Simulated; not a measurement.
**CO on a two-dimensional sheet of Si of the honeycomb type: a line through a two-coordinate scan**

One line of a two-coordinate grid on CO on a two-dimensional sheet of Si of the honeycomb type (8 atoms of substrate and one adsorbate in a 2 × 2 cell): height of C9 above the plane of Si1 is varied, at tilt of the C9-O10 axis from the surface normal = 15°.

Method: DFT PBE+D3(BJ), scalar-relativistic, plane waves, PAW.

15 further runs of the same task are left out: 15 set aside as unsound or not needed. Runs told in other sessions of the task aren't counted.

## (1) Starting point

Symmetry: Cm, No. 8, monoclinic system. Conventional cell: a = 13.328 Å, b = 7.695 Å, c = 18.471 Å, α = 90.00°, β = 90.00°, γ = 90.00°. Si (site symmetry m) has 3 Si at 2.27 Å in its first shell of neighbours. Si (site symmetry 1) is surrounded by 3 Si at 2.27 Å. Around Si (site symmetry m) lie 1 C at 1.65 Å. Si (site symmetry m) has 1 C at 2.02 Å and 3 Si at 2.27 Å in its first shell of neighbours. Around C (site symmetry m) lie 1 O at 1.16 Å and 1 Si at 1.65 Å. O (site symmetry m) is surrounded by 1 C at 1.16 Å.

As a file:

```
Si C O
1.0
     7.69505    0.00000    0.00000
    -3.84753    6.66411    0.00000
     0.00000    0.00000   18.47080
Si C O
8 1 1
Direct
  0.16667 0.33333 0.24205
  0.16667 0.83333 0.24205
  0.66667 0.33333 0.24205
  0.66667 0.83333 0.24205
  0.33333 0.16667 0.21656
  0.33333 0.66667 0.21656
  0.83333 0.16667 0.21656
  0.83333 0.66667 0.21656
  0.75000 0.75000 0.30810
  0.77253 0.72747 0.36876
```

This is the geometry of the first run shown, built on a cell relaxed beforehand with the same method.

## (2) The scan

Atoms count from 1 in the order of the input.

CO stands on one site of a rigid substrate while its tilt and height are varied at a fixed bond length.

First coordinate, tilt of the C9-O10 axis from the surface normal: 7 values from 0 to 90 °. Second coordinate, height of C9 above the plane of Si1: 6 values from 1.22 to 2.77 Å.

Nothing else is relaxed. Points are written as (first, second).

## (3) Point (15°, 1.22 Å)

The cell repeats along c, and a dipole correction in the vacuum removes the field between the copies.

Input file input.yaml:

```yaml
crystal:
  lattice:
    - [7.6950509516, 0.0, 0.0]
    - [-3.8475254758, 6.6641096075, 0.0]
    - [0.0, 0.0, 18.4707979121]
  atoms:
    - { symbol: Si, position: [0.1666666667, 0.3333333333, 0.2420468208] }
    - { symbol: Si, position: [0.1666666667, 0.8333333333, 0.2420468208] }
    - { symbol: Si, position: [0.6666666667, 0.3333333333, 0.2420468208] }
    - { symbol: Si, position: [0.6666666667, 0.8333333333, 0.2420468208] }
    - { symbol: Si, position: [0.3333333333, 0.1666666667, 0.2165580512] }
    - { symbol: Si, position: [0.3333333333, 0.6666666667, 0.2165580512] }
    - { symbol: Si, position: [0.8333333333, 0.1666666667, 0.2165580512] }
    - { symbol: Si, position: [0.8333333333, 0.6666666667, 0.2165580512] }
    - { symbol: C, position: [0.75, 0.75, 0.3080970264] }
    - { symbol: O, position: [0.7725258969, 0.7274741031, 0.3687589406] }
basis:
  ecutwfc: 420
kpoints:
  mp_grid: { grid: [6, 6, 1] }
hamiltonian:
  xc: pbe
  pseudopotentials: { kind: paw, paw: { folder: soft_1 } }
  dispersion: d3bj
scf:
  occupations: { method: gaussian, width: 0.1 }
output:
  forces: true
  eigenvalues: true
efield:
  axis: 3
  dipole_correction: true
  ramp_width: 0.04
```

Command:

```sh
$ dft run input.yaml --threads 1 --pin off --max-ram 3072MiB --backend cpu --events-out ev --progress --plain --runs-dir out
```

Log, cut to the lines that bear on the results:

```text
Warning: RAYON_NUM_THREADS=1 ignored (pool sized by the plan → 1); use --threads N
[...]
Pseudopotentials: kind: paw
Pseudopotential: Si, paw, valence charge 4, recommended cutoff 420 eV (normal), <dir>
Pseudopotential: C, paw, valence charge 4, recommended cutoff 420 eV (normal), <dir>
Pseudopotential: O, paw, valence charge 6, recommended cutoff 420 eV (normal), <dir>
Functional definition: PBE
[...]
Crystal: 10 atoms, lattice volume = 947.195 Å³
Basis set: ecut = 420 eV, 18439 PW (Γ), exchange–correlation on 108×108×250 points (8 copies of the dense FFT grid, shifted against one another)
Bands: 31, of which v1, the nominal top of the filled ones, is band 21 counted from 1 (20 counted from 0)
Symmetry: 2 space group operations
Space group: Cm (ITA 8), of the structure as read, at distance tolerance 9.8e-5 Å
k-points: 13 of 36 (time reversal used)
[...]
SCF iter   1: F=—  HF=-5901.587793 eV  |F-HF|=—  |Δ(HF+E_count)|=         —  Δρ=3.54e-2  dr2=1.82e1  ethr=3.10e-3  p=-0.000 e·Å  D=-5.65e-9 V/Å  ΔV_dip=0.00 eV  dr2_dipole=5.39e-1  V_vac-E_F(+/−)=6.53/6.53 eV  ⟨swp⟩=14.4  Hψ=3258  notcnv=0  defer=1
[...]
SCF iter  10: F=-5898.142807 eV  HF=-5898.142807 eV  |F-HF|=1.26e-7  |Δ(HF+E_count)|=   7.88e-7  Δρ=1.11e-6  dr2=1.05e-8  ethr=2.38e-10  p=-0.133 e·Å  D=-2.54e-2 V/Å  ΔV_dip=0.47 eV  dr2_dipole=1.47e-10  V_vac-E_F(+/−)=5.16/4.69 eV  ⟨swp⟩=19.6  Hψ=3157  notcnv=0
[...]
SCF converged after 10 iterations
Free energy (F): -5898.142807 eV
[...]
E sigma→0 (E₀):  -5898.137093 eV
Entropy (-TS):   -0.011428 eV (-1.143 meV/atom)
Fermi energy:    -2.793827 eV
Dipole field:    D = -0.025437 V/Å  (p = -0.133149 e·Å, saw-weighted, corrected)
Work function:   Φ+ = 5.1557 eV   Φ− = 4.6858 eV
Levels:          The Fermi level and band energies are counted from a zero that moves with the ramp; work functions are not
[...]
--- Forces (eV/Å), atoms counted from 1 ---
  atom   1  Si     0.03855239    -0.02225824     0.06153170
  atom   2  Si     0.46659945     0.14156180    -0.05590939
  atom   3  Si     0.11070361    -0.47486788    -0.05590939
  atom   4  Si    -3.43527045     1.98335432    -4.06870500
  atom   5  Si     0.00334147    -0.00192920    -0.02503580
  atom   6  Si    -0.68780236    -0.34051359    -0.26786651
  atom   7  Si    -0.04900776     0.76591111    -0.26786651
  atom   8  Si     0.96294116    -0.55595434    -1.19249570
[...]
--- Band table (eV; the first three rows and the last of 13) ---
[...]
```

Run time: 43 s. Hardware: 1 thread of AMD EPYC 7R43 (Zen 3), shared host; peak memory 0.92 GiB.

Read from this run: work function 5.16 eV (top face), 4.69 eV (bottom face); gap on the mesh 0.14 eV, too small against the smearing to count; dipole along +c -0.133 e·Å per cell.

## (4) Changed: xc_grid 3

input.yaml, as its differences from that of step 3:

```diff
@@ -18,2 +18,3 @@
   ecutwfc: 420
+  xc_grid: 3
 kpoints:
```

Command:

```sh
$ dft run input.yaml --threads 1 --pin off --max-ram 3072MiB --backend cpu --events-out ev --progress --plain --runs-dir out
```

Log, cut to the lines that bear on the results:

```text
Warning: RAYON_NUM_THREADS=1 ignored (pool sized by the plan → 1); use --threads N
[...]
[... 5 set-up lines as earlier in the session ...]
[...]
Crystal: 10 atoms, lattice volume = 947.195 Å³
Basis set: ecut = 420 eV, 18439 PW (Γ), exchange–correlation on 162×162×375 points (27 copies of the dense FFT grid, shifted against one another)
Bands: 31, of which v1, the nominal top of the filled ones, is band 21 counted from 1 (20 counted from 0)
[... 2 set-up lines as earlier in the session ...]
k-points: 13 of 36 (time reversal used)
[...]
SCF converged after 10 iterations
Free energy (F): -5898.142821 eV
[...]
E sigma→0 (E₀):  -5898.137107 eV
Entropy (-TS):   -0.011428 eV (-1.143 meV/atom)
Fermi energy:    -2.793827 eV
Dipole field:    D = -0.025436 V/Å  (p = -0.133144 e·Å, saw-weighted, corrected)
Work function:   Φ+ = 5.1557 eV   Φ− = 4.6858 eV
Levels:          The Fermi level and band energies are counted from a zero that moves with the ramp; work functions are not
[...]
--- Forces (eV/Å), atoms counted from 1 ---
  atom   1  Si     0.03855248    -0.02225829     0.06153149
  atom   2  Si     0.46659921     0.14156188    -0.05590950
  atom   3  Si     0.11070342    -0.47486771    -0.05590950
  atom   4  Si    -3.43527164     1.98335501    -4.06870790
  atom   5  Si     0.00334127    -0.00192908    -0.02503652
  atom   6  Si    -0.68780204    -0.34051371    -0.26786721
  atom   7  Si    -0.04900750     0.76591089    -0.26786721
  atom   8  Si     0.96294185    -0.55595474    -1.19249856
[...]
--- Band table (eV; the first three rows and the last of 13) ---
[...]
```

It took 46 s on 1 thread of AMD EPYC 7R43 (Zen 3), shared host; peak memory 1.1 GiB.

| run | ending | energy change | gap (eV) | force (eV/Å) | cycles | time |
| --- | --- | --- | --- | --- | --- | --- |
| step 3 | converged | 0 | 0.14 | 5.68 | 10 | 43 s |
| variant | converged | 0.0 meV/atom | 0.14 | 5.68 | 10 | 46 s |

Changing the numerical grids hardly moves the energy: 0.0 meV/atom.

## (5) Point (15°, 1.44 Å)

input.yaml, as its differences from that of step 3:

```diff
@@ -14,4 +14,4 @@
     - { symbol: Si, position: [0.8333333333, 0.6666666667, 0.2165580512] }
-    - { symbol: C, position: [0.75, 0.75, 0.3080970264] }
-    - { symbol: O, position: [0.7725258969, 0.7274741031, 0.3687589406] }
+    - { symbol: C, position: [0.75, 0.75, 0.3200077192] }
+    - { symbol: O, position: [0.7725258969, 0.7274741031, 0.3806696334] }
 basis:
```

Command:

```sh
$ dft run input.yaml --threads 1 --pin off --max-ram 3072MiB --backend cpu --events-out ev --progress --plain --runs-dir out
```

Log, cut to the lines that bear on the results:

```text
Warning: RAYON_NUM_THREADS=1 ignored (pool sized by the plan → 1); use --threads N
[...]
[... 5 set-up lines as earlier in the session ...]
[...]
Crystal: 10 atoms, lattice volume = 947.195 Å³
Basis set: ecut = 420 eV, 18439 PW (Γ), exchange–correlation on 108×108×250 points (8 copies of the dense FFT grid, shifted against one another)
Bands: 31, of which v1, the nominal top of the filled ones, is band 21 counted from 1 (20 counted from 0)
[... 2 set-up lines as earlier in the session ...]
k-points: 13 of 36 (time reversal used)
[...]
SCF converged after 9 iterations
Free energy (F): -5898.878800 eV
[...]
E sigma→0 (E₀):  -5898.871342 eV
Entropy (-TS):   -0.014917 eV (-1.492 meV/atom)
Fermi energy:    -2.703791 eV
Dipole field:    D = -0.017006 V/Å  (p = -0.089019 e·Å, saw-weighted, corrected)
Work function:   Φ+ = 4.9879 eV   Φ− = 4.6738 eV
Levels:          The Fermi level and band energies are counted from a zero that moves with the ramp; work functions are not
[...]
--- Forces (eV/Å), atoms counted from 1 ---
  atom   1  Si     0.02456604    -0.01418321     0.05671040
  atom   2  Si     0.33194519     0.15610553    -0.00649681
  atom   3  Si     0.03078125    -0.36552573    -0.00649681
  atom   4  Si    -0.62299696     0.35968746    -0.33805178
  atom   5  Si     0.02550377    -0.01472461    -0.04604379
  atom   6  Si    -0.61607137    -0.34864246    -0.24552131
  atom   7  Si    -0.00610246     0.70785469    -0.24552131
  atom   8  Si     0.78473707    -0.45306816    -0.54882880
[...]
--- Band table (eV; the first three rows and the last of 13) ---
[...]
```

It took 40 s on 1 thread of AMD EPYC 7R43 (Zen 3), shared host; peak memory 0.92 GiB.

From the log: work function 4.99 eV (top face), 4.67 eV (bottom face); gap on the mesh 0.08 eV, too small against the smearing to count; dipole along +c -0.089 e·Å per cell.

## (6) The same system, input altered

input.yaml, as its differences from that of step 5:

```diff
@@ -24,4 +24,6 @@
   dispersion: d3bj
+  hubbard: { sites: [{ species: O, l: p, u_eff: 40.0 }] }
 scf:
   occupations: { method: gaussian, width: 0.1 }
+  max_iter: 50
 output:
```

Command:

```sh
$ dft run input.yaml --threads 1 --pin off --max-ram 3072MiB --backend cpu --events-out ev --progress --plain --runs-dir out
```

Log, cut to the lines that bear on the results:

```text
Warning: RAYON_NUM_THREADS=1 ignored (pool sized by the plan → 1); use --threads N
Si: projections on atomic orbitals take those of the free atom [Ne] 3s2 3p2, of charge +0.00 (hamiltonian.pseudopotentials.projection_atoms); the dataset's partial waves leave at most 4.7e-8 of an orbital's norm unspanned inside its sphere
C: projections on atomic orbitals take those of the free atom [He] 2s2 2p2, of charge +0.00 (hamiltonian.pseudopotentials.projection_atoms); the dataset's partial waves leave at most 3.5e-9 of an orbital's norm unspanned inside its sphere
O: projections on atomic orbitals take those of the free atom [He] 2s2 2p4, of charge +0.00 (hamiltonian.pseudopotentials.projection_atoms); the dataset's partial waves leave at most 1.9e-8 of an orbital's norm unspanned inside its sphere
[...]
[... 2 set-up lines as earlier in the session ...]
[...]
SCF converged after 11 iterations
Free energy (F): -5882.664270 eV
[...]
E sigma→0 (E₀):  -5882.656714 eV
Entropy (-TS):   -0.015111 eV (-1.511 meV/atom)
Fermi energy:    -4.662792 eV
Dipole field:    D = -0.242674 V/Å  (p = -1.270286 e·Å, saw-weighted, corrected)
Work function:   Φ+ = 9.2511 eV   Φ− = 4.7688 eV
Levels:          The Fermi level and band energies are counted from a zero that moves with the ramp; work functions are not
[...]
--- Forces (eV/Å), atoms counted from 1 ---
  atom   1  Si    -0.00446175     0.00257599     0.17988506
  atom   2  Si     0.32004755     0.17107546     0.18239216
  atom   3  Si     0.01186808    -0.36270704     0.18239216
  atom   4  Si    -0.07254220     0.04188226     0.77867831
  atom   5  Si     0.06543410    -0.03777840     0.05521242
  atom   6  Si    -0.66561904    -0.34419378    -0.16513414
  atom   7  Si    -0.03472896     0.74853989    -0.16513414
  atom   8  Si     0.18802087    -0.10855390     0.68562762
[...]
--- Band table (eV; the first three rows and the last of 13) ---
[...]
Occupation matrices written to <dir>
```

Run time: 51 s. Hardware: 1 thread of AMD EPYC 7R43 (Zen 3), shared host; peak memory 1.1 GiB.

[end of part 1 of 2]
